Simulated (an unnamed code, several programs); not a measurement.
NaHgCl3, cubic perovskite, relaxed with r2SCAN in the unnamed code (plane waves, PAW): the symmetry is Pm-3m (No. 221, cubic); conventional cell a = 5.247 Å, 28.88 Å³ an atom. Na is surrounded by 12 Cl at 3.71 Å; Hg is surrounded by 6 Cl at 2.62 Å; Cl is surrounded by 2 Hg at 2.62 Å and 4 Na at 3.71 Å. The cell was then scaled with its shape and fractional coordinates held. Values at 0 K without nuclear motion; spin polarisation is off, and the phase may be a hypothetical one.

```csv
V (Å³/atom),E (meV/atom)
27.152,12.57
28.885,0.00
29.751,2.52
30.618,9.65
```

(1) Pass a cubic E = c₀ + c₁u + c₂u² + c₃u³, with u = V − 29.102 Å³, through these points.

(2) Where is the minimum, and what bulk modulus follows?

(3) Predict the energy and the pressure at the withheld volume, 28.018 Å³.

Results:

(1) c₀ = 0.15, c₁ = +1.460, c₂ = 3.541, c₃ = -0.2436 (meV and Å³).

(2) dE/du = 0 at u = -0.202, so V₀ = 28.90 Å³. B = V₀ d²E/dV² = 28.90 × (2c₂ + 6c₃u) = 28.90 × 7.377 = 213 meV/Å³, and 1 meV/Å³ is 0.16022 GPa: 34 GPa. A third-order Birch-Murnaghan fit to all five points gives 28.90 Å³ and 34 GPa.

(3) With u = -1.084: E ≈ 3.04 meV and P = −dE/dV ≈ +1.13 GPa. The run gives 2.98 meV and, from its stress, +1.13 GPa.

Run times: 5 of the runs behind this (r2SCAN single point; inputs of 5 atoms) took 3.7 to 3.8 s of wall time each (median 3.8 s), on 2 threads of Arm Neoverse V2. Launch command: `dft run input.yaml --threads 2 --pin off --max-ram 3686MiB --backend cpu --events-out ev --progress --plain --runs-dir out`. The hosts were shared, so the times are rough. The unnamed code was a development build.
